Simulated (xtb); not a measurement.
# GFN2-xTB run of C8H24GeSi2 (SMILES C[Si](C)(C)[CH2][GeH2][CH2][Si](C)(C)C)

Aim: a geometry optimisation of C8H24GeSi2. 

The results are computed with xtb 6.7.1.

### 1 The structure to begin with

C8H24GeSi2 has 35 atoms, charge 0, and is taken as a singlet. As SMILES, `C[Si](C)(C)[CH2][GeH2][CH2][Si](C)(C)C`. All atoms were displaced at random from a relaxed shape. The run starts from this shape.

Some bond lengths: C1–Si2 1.818 Å, Si2–C3 1.816 Å, Si2–C4 1.840 Å, Si2–C5 1.887 Å, C5–Ge6 1.966 Å, Ge6–C7 1.954 Å, C7–Si8 1.971 Å, Si8–C9 1.773 Å, Si8–C10 1.753 Å, Si8–C11 1.907 Å, C1–H12 1.175 Å, C1–H13 1.106 Å, C1–H14 1.161 Å, C3–H15 1.137 Å, C3–H16 1.178 Å, C3–H17 0.953 Å. Some angles: C1–Si2–C3 112.3°, C1–Si2–C4 109.4°, C1–Si2–C5 111.3°, C3–Si2–C4 105.6°, C3–Si2–C5 111.7°, C4–Si2–C5 106.1°, Si2–C5–Ge6 113.0°, C5–Ge6–C7 108.0°, Ge6–C7–Si8 116.1°, C7–Si8–C9 107.6°.

### 2 A geometry optimisation at GFN2-xTB

.CHRG reads:

```
0
```

.UHF reads:

```
0
```

xcontrol reads:

```
$opt
   hessian=old
$end
```

geom.xyz reads:

```xyz
35

C      0.07727     1.83916    -3.38166
Si     1.57420     1.50848    -2.40370
C      2.48166     0.05348    -3.00282
C      2.73867     2.92343    -2.57354
C      1.17606     1.37452    -0.56382
Ge    -0.14078    -0.02967    -0.16265
C     -0.39232    -0.08660     1.77464
Si    -1.59655    -1.49278     2.45090
C     -3.18674    -1.23993     1.70817
C     -0.82287    -3.02511     2.09668
C     -1.73190    -1.33223     4.34608
H      0.23209     2.05158    -4.52640
H     -0.58834     2.65580    -3.04508
H     -0.73636     1.01066    -3.35823
H      3.40176    -0.32514    -2.45350
H      1.71918    -0.83835    -2.89779
H      2.64805     0.15759    -3.93496
H      2.28432     3.97110    -2.33317
H      2.95923     3.13105    -3.64076
H      3.71551     2.83742    -2.08117
H      2.04423     1.29602    -0.03287
H      0.60193     2.28532    -0.19499
H      0.49136    -1.37605    -0.47738
H     -1.43160     0.13051    -0.96546
H     -0.79998     0.81705     2.03472
H      0.50288    -0.28386     2.37274
H     -3.12501    -1.36670     0.69715
H     -3.62321    -0.28979     1.90184
H     -3.84190    -2.00638     2.08477
H     -1.44171    -3.84730     2.50306
H      0.17053    -3.34880     2.49038
H     -0.65472    -3.31302     0.92359
H     -2.33021    -2.04182     4.63862
H     -0.65772    -1.39880     4.86391
H     -2.11639    -0.29443     4.54389
```

Launch:

```console
$ xtb --input xcontrol --opt tight --parallel 1 -- geom.xyz | tee run.log
```

The log of the run:

```text
* xtb version 6.7.1
   ID    Z sym.   atoms
    1    6 C      1, 3-5, 7, 9-11
    2   14 Si     2, 8
    3   32 Ge     6
    4    1 H      12-35

           -------------------------------------------------
          |                Calculation Setup                |
           -------------------------------------------------

          program call               : xtb --input xcontrol --opt tight --parallel 1 -- geom.xyz
          coordinate file            : geom.xyz
          omp threads                :                     1

           -------------------------------------------------
          |                 G F N 2 - x T B                 |
           -------------------------------------------------

      * Hamiltonian:
        H0-scaling (s, p, d)           1.850000    2.230000    2.230000
        zeta-weighting                 0.500000
      * Dispersion:
        s8                             2.700000
        a1                             0.520000
        a2                             5.000000
        s9                             5.000000
      * Repulsion:
        kExp                           1.500000    1.000000
        rExp                           1.000000
      * Coulomb:
        alpha                          2.000000
        third order                    shell-resolved
        anisotropic                    true
        a3                             3.000000
        a5                             4.000000
        cn-shift                       1.200000
        cn-exp                         4.000000
        max-rad                        5.000000

          ...................................................
          :                      SETUP                      :
          :.................................................:
          :  # basis functions                  86          :
          :  # atomic orbitals                  83          :
          :  # shells                           49          :
          :  # electrons                        68          :
          :  max. iterations                   250          :
          :  Hamiltonian                  GFN2-xTB          :
          :  restarted?                      false          :
          :  GBSA solvation                  false          :
          :  PC potential                    false          :
          :  electronic temp.          300.0000000     K    :
          :  accuracy                    1.0000000          :
          :  -> integral cutoff          0.2500000E+02      :
          :  -> integral neglect         0.1000000E-07      :
          :  -> SCF convergence          0.1000000E-05 Eh   :
          :  -> wf. convergence          0.1000000E-03 e    :
          :  Broyden damping             0.4000000          :
          :  net charge                          0          :
          :  unpaired electrons                  0          :
          ...................................................

 iter      E             dE          RMSdq      gap      omega  full diag
   1    -34.8094004 -0.348094E+02  0.350E+00    5.85       0.0  T
   2    -34.8983167 -0.889163E-01  0.587E+00    5.67       1.0  T
   3    -35.1086492 -0.210333E+00  0.339E+00    5.96       1.0  T
[... 10 lines of this table left out ...]
  14    -35.1496960 -0.414574E-08  0.430E-04    6.15      39.3  T

   *** convergence criteria satisfied after 14 iterations ***

         #    Occupation            Energy/Eh            Energy/eV
      -------------------------------------------------------------
         1        2.0000           -0.7439249             -20.2432
       ...           ...                  ...                  ...
        28        2.0000           -0.4085393             -11.1169
        29        2.0000           -0.4044518             -11.0057
        30        2.0000           -0.3985280             -10.8445
[... 8 lines of this table left out ...]
        39                         -0.1115117              -3.0344
       ...                                ...                  ...
        83                          1.4211200              38.6706
      -------------------------------------------------------------
                  HL-Gap            0.2260475 Eh            6.1511 eV
             Fermi-level           -0.2474965 Eh           -6.7347 eV

 SCC (total)                   0 d,  0 h,  0 min,  0.220 sec
 SCC setup                      ...        0 min,  0.000 sec (  0.184%)
 Dispersion                     ...        0 min,  0.006 sec (  2.946%)
 classical contributions        ...        0 min,  0.000 sec (  0.099%)
 integral evaluation            ...        0 min,  0.042 sec ( 19.281%)
 iterations                     ...        0 min,  0.091 sec ( 41.460%)
 molecular gradient             ...        0 min,  0.078 sec ( 35.729%)
 printout                       ...        0 min,  0.001 sec (  0.279%)

[... 3 lines left out ...]
         :: total energy             -34.580495883738 Eh    ::
[... 39 lines left out ...]
          :   energy convergence         0.1000000E-05 Eh   :
          :   grad. convergence          0.8000000E-03 Eh/α :
[... 26 lines left out ...]
 * total energy  :   -34.5804959 Eh     change       -0.1091436E-08 Eh
[... 16 lines left out ...]
 * total energy  :   -34.6717850 Eh     change       -0.9128908E-01 Eh
[... 16 lines left out ...]
 * total energy  :   -34.6932033 Eh     change       -0.2141832E-01 Eh
[... 16 lines left out ...]
 * total energy  :   -34.6962028 Eh     change       -0.2999548E-02 Eh
[... 16 lines left out ...]
 * total energy  :   -34.6967763 Eh     change       -0.5734584E-03 Eh
[... 16 lines left out ...]
 * total energy  :   -34.6968824 Eh     change       -0.1061336E-03 Eh
[... 18 lines left out ...]
 * total energy  :   -34.6969152 Eh     change       -0.3272454E-04 Eh
[... 18 lines left out ...]
 * total energy  :   -34.6969251 Eh     change       -0.9906437E-05 Eh
[... 18 lines left out ...]
 * total energy  :   -34.6969315 Eh     change       -0.6401953E-05 Eh
[... 18 lines left out ...]
 * total energy  :   -34.6969375 Eh     change       -0.6058319E-05 Eh
[... 18 lines left out ...]
 * total energy  :   -34.6969427 Eh     change       -0.5132029E-05 Eh
[... 18 lines left out ...]
 * total energy  :   -34.6969474 Eh     change       -0.4724962E-05 Eh
[... 17 lines left out ...]
 * total energy  :   -34.6969513 Eh     change       -0.3962625E-05 Eh
[... 17 lines left out ...]
 * total energy  :   -34.6969548 Eh     change       -0.3454223E-05 Eh
[... 16 lines left out ...]
 * total energy  :   -34.6969574 Eh     change       -0.2634897E-05 Eh
[... 17 lines left out ...]
 * total energy  :   -34.6969588 Eh     change       -0.1334117E-05 Eh
[... 17 lines left out ...]
 * total energy  :   -34.6969587 Eh     change        0.8073826E-07 Eh
[... 16 lines left out ...]
 * total energy  :   -34.6969595 Eh     change       -0.7961553E-06 Eh
[... 4 lines left out ...]
   *** GEOMETRY OPTIMIZATION CONVERGED AFTER 18 ITERATIONS ***
[... 2 lines left out ...]
 total energy gain   :        -0.1164636 Eh      -73.0820 kcal/mol
[... 15 lines left out ...]
 final structure:
[... 38 lines left out ...]
          |                Final Singlepoint                |
[... 18 lines left out ...]
          :  -> SCF convergence          0.1000000E-05 Eh   :
          :  -> wf. convergence          0.1000000E-03 e    :
[... 10 lines left out ...]
   *** convergence criteria satisfied after 3 iterations ***
[... 28 lines left out ...]
         :: total energy             -34.696959477462 Eh    ::
[... 34 lines left out ...]
     #   Z          covCN         q      C6AA      α(0)
     1   6 C        3.649    -0.207    24.987     7.181
     2  14 Si       3.541     0.487    99.589    19.236
     3   6 C        3.649    -0.207    24.985     7.181
[... 31 lines of this table left out ...]
    35   1 H        0.925     0.029     2.600     2.522

 Mol. C6AA /au·bohr⁶  :      12488.567166
 Mol. C8AA /au·bohr⁸  :     411159.657319
 Mol. α(0) /au        :        181.130939

Wiberg/Mayer (AO) data.
largest (>0.10) Wiberg bond orders for each atom

 ---------------------------------------------------------------------------
     #   Z sym  total        # sym  WBO       # sym  WBO       # sym  WBO
 ---------------------------------------------------------------------------
     1   6 C    3.980 --    12 H    0.989    13 H    0.987    14 H    0.985
                             2 Si   0.895
     2  14 Si   3.604 --     3 C    0.896     1 C    0.895     4 C    0.883
                             5 C    0.858
     3   6 C    3.980 --    17 H    0.989    15 H    0.987    16 H    0.985
                             2 Si   0.896
     4   6 C    3.976 --    19 H    0.992    20 H    0.990    18 H    0.990
                             2 Si   0.883
     5   6 C    3.972 --    22 H    0.967    21 H    0.967     6 Ge   0.905
                             2 Si   0.858
     6  32 Ge   3.660 --     7 C    0.905     5 C    0.905    24 H    0.851
                            23 H    0.851
     7   6 C    3.972 --    26 H    0.967    25 H    0.967     6 Ge   0.905
                             8 Si   0.858
     8  14 Si   3.605 --    10 C    0.896     9 C    0.896    11 C    0.883
                             7 C    0.858
     9   6 C    3.980 --    29 H    0.989    28 H    0.987    27 H    0.985
                             8 Si   0.896
    10   6 C    3.980 --    30 H    0.989    31 H    0.987    32 H    0.985
                             8 Si   0.896
    11   6 C    3.976 --    33 H    0.992    34 H    0.990    35 H    0.990
                             8 Si   0.883
    12   1 H    0.999 --     1 C    0.989
    13   1 H    0.999 --     1 C    0.987
    14   1 H    0.999 --     1 C    0.985
[... 20 lines of this table left out ...]
    35   1 H    0.999 --    11 C    0.990
 ---------------------------------------------------------------------------

Topologies differ in total number of bonds
Writing topology from bond orders to xtbtopo.mol

molecular dipole:
                 x           y           z       tot (Debye)
 q only:        0.013       0.017       0.019
   full:        0.119       0.184       0.189       0.736
molecular quadrupole (traceless):
                xx          xy          yy          xz          yz          zz
 q only:       -0.205       0.469      -0.312      -0.935      -0.945       0.517
  q+dip:        0.160      -0.298       0.087       0.170       0.111      -0.247
   full:       -0.232       0.480      -0.257      -0.836      -0.800       0.489

           -------------------------------------------------
          |                Geometry Summary                 |
           -------------------------------------------------

      molecular mass/u    :      249.0750128
   center of mass at/Å    :       -0.0065232       0.0158454      -0.0061411
  moments of inertia/u·Å² :        0.3425987E+03   0.2235312E+04   0.2236588E+04
rotational constants/cm⁻¹ :        0.4920519E-01   0.7541511E-02   0.7537210E-02

 * 34 selected distances

     #   Z          #   Z                                           value/Å
     1   6 C        2  14 Si                                      1.9065912
     2  14 Si       3   6 C                                       1.9066366
     2  14 Si       4   6 C                                       1.9102795
     2  14 Si       5   6 C                                       1.9083981
     5   6 C        6  32 Ge                                      1.9752464 (max)
     6  32 Ge       7   6 C                                       1.9751986
     7   6 C        8  14 Si                                      1.9083845
     8  14 Si       9   6 C                                       1.9066466
     8  14 Si      10   6 C                                       1.9066043
     8  14 Si      11   6 C                                       1.9102667
     1   6 C       12   1 H                                       1.0855274
     1   6 C       13   1 H                                       1.0857579
     1   6 C       14   1 H                                       1.0859013
     3   6 C       15   1 H                                       1.0859803
     3   6 C       16   1 H                                       1.0860257
     3   6 C       17   1 H                                       1.0856973
     4   6 C       18   1 H                                       1.0854178
     4   6 C       19   1 H                                       1.0850726 (min)
     4   6 C       20   1 H                                       1.0854682
     5   6 C       21   1 H                                       1.0900233
     5   6 C       22   1 H                                       1.0899481
     6  32 Ge      23   1 H                                       1.5086115
     6  32 Ge      24   1 H                                       1.5085611
     7   6 C       25   1 H                                       1.0900212
     7   6 C       26   1 H                                       1.0899539
     9   6 C       27   1 H                                       1.0860843
     9   6 C       28   1 H                                       1.0858708
     9   6 C       29   1 H                                       1.0856264
    10   6 C       30   1 H                                       1.0856535
    10   6 C       31   1 H                                       1.0858541
    10   6 C       32   1 H                                       1.0860770
    11   6 C       33   1 H                                       1.0851256
    11   6 C       34   1 H                                       1.0854332
    11   6 C       35   1 H                                       1.0854485

 * 4 distinct bonds (by element types)

   Z      Z             #   av. dist./Å        max./Å        min./Å
   1 H    6 C          22     1.0864531     1.0900233     1.0850726
   6 C   14 Si          8     1.9079759     1.9102795     1.9065912
   1 H   32 Ge          2     1.5085863     1.5086115     1.5085611
   6 C   32 Ge          2     1.9752225     1.9752464     1.9751986

optimized geometry written to: xtbopt.xyz

           -------------------------------------------------
          | TOTAL ENERGY              -34.696959477462 Eh   |
          | GRADIENT NORM               0.000257966178 Eh/α |
          | HOMO-LUMO GAP               6.272855223597 eV   |
           -------------------------------------------------

------------------------------------------------------------------------
------------------------------------------------------------------------
 total:
 * wall-time:     0 d,  0 h,  0 min,  3.592 sec
 *  cpu-time:     0 d,  0 h,  0 min,  1.740 sec
 * ratio c/w:     0.484 speedup
 SCF:
 * wall-time:     0 d,  0 h,  0 min,  0.220 sec
 *  cpu-time:     0 d,  0 h,  0 min,  0.114 sec
 * ratio c/w:     0.520 speedup
 ANC optimizer:
 * wall-time:     0 d,  0 h,  0 min,  3.268 sec
 *  cpu-time:     0 d,  0 h,  0 min,  1.591 sec
 * ratio c/w:     0.487 speedup
```

Standard error:

```text
normal termination of xtb
```

Wall time 3.8 s (1 thread of Intel Xeon at 2.50GHz (Skylake/Cascade Lake), shared host).

Steps, from the record of the run:

| step | energy from the first frame kept (eV) |
| --- | --- |
| 0 | 0.0000 |
| 1 | -2.4841 |
| 2 | -3.0669 |
| 3 | -3.1485 |
| 4 | -3.1642 |
| 5 | -3.1670 |
| 6 | -3.1679 |
| 7 | -3.1682 |
| 8 | -3.1684 |
| 9 | -3.1685 |
| 10 | -3.1687 |
| 11 | -3.1688 |
| 12 | -3.1689 |
| 13 | -3.1690 |
| 14 | -3.1691 |
| 15 | -3.1691 |
| 16 | -3.1691 |
| 17 | -3.1691 |

After the run. Some bond lengths: C1–Si2 1.907 Å, Si2–C3 1.907 Å, Si2–C4 1.910 Å, Si2–C5 1.908 Å, C5–Ge6 1.975 Å, Ge6–C7 1.975 Å, C7–Si8 1.908 Å, Si8–C9 1.907 Å, Si8–C10 1.907 Å, Si8–C11 1.910 Å, C1–H12 1.086 Å, C1–H13 1.086 Å, C1–H14 1.086 Å, C3–H15 1.086 Å, C3–H16 1.086 Å, C3–H17 1.086 Å. Some angles: C1–Si2–C3 109.7°, C1–Si2–C4 109.5°, C1–Si2–C5 109.6°, C3–Si2–C4 109.5°, C3–Si2–C5 109.6°, C4–Si2–C5 108.9°, Si2–C5–Ge6 115.5°, C5–Ge6–C7 110.9°, Ge6–C7–Si8 115.5°, C7–Si8–C9 109.6°.

### 3 Results

At GFN2-xTB:

```
                      quantity          value
       total energy at the end   -34.69696 Eh
                 dipole moment         0.74 D
                   HOMO energy      -10.12 eV
                   LUMO energy       -3.85 eV
                 HOMO–LUMO gap        6.27 eV
             dispersion energy  -73.25 kJ/mol
mean polarisability (D4 model)    181.1 bohr³
```

**Reading.** At the final geometry: Some bond lengths: C1–Si2 1.907 Å, Si2–C3 1.907 Å, Si2–C4 1.910 Å, Si2–C5 1.908 Å, C5–Ge6 1.975 Å, Ge6–C7 1.975 Å, C7–Si8 1.908 Å, Si8–C9 1.907 Å, Si8–C10 1.907 Å, Si8–C11 1.910 Å, C1–H12 1.086 Å, C1–H13 1.086 Å, C1–H14 1.086 Å, C3–H15 1.086 Å, C3–H16 1.086 Å, C3–H17 1.086 Å. Some angles: C1–Si2–C3 109.7°, C1–Si2–C4 109.5°, C1–Si2–C5 109.6°, C3–Si2–C4 109.5°, C3–Si2–C5 109.6°, C4–Si2–C5 108.9°, Si2–C5–Ge6 115.5°, C5–Ge6–C7 110.9°, Ge6–C7–Si8 115.5°, C7–Si8–C9 109.6°. The optimisation took 18 steps and changed the energy by -3.169 eV. Mulliken charges run from -0.21 on C11 to +0.49 on Si2.
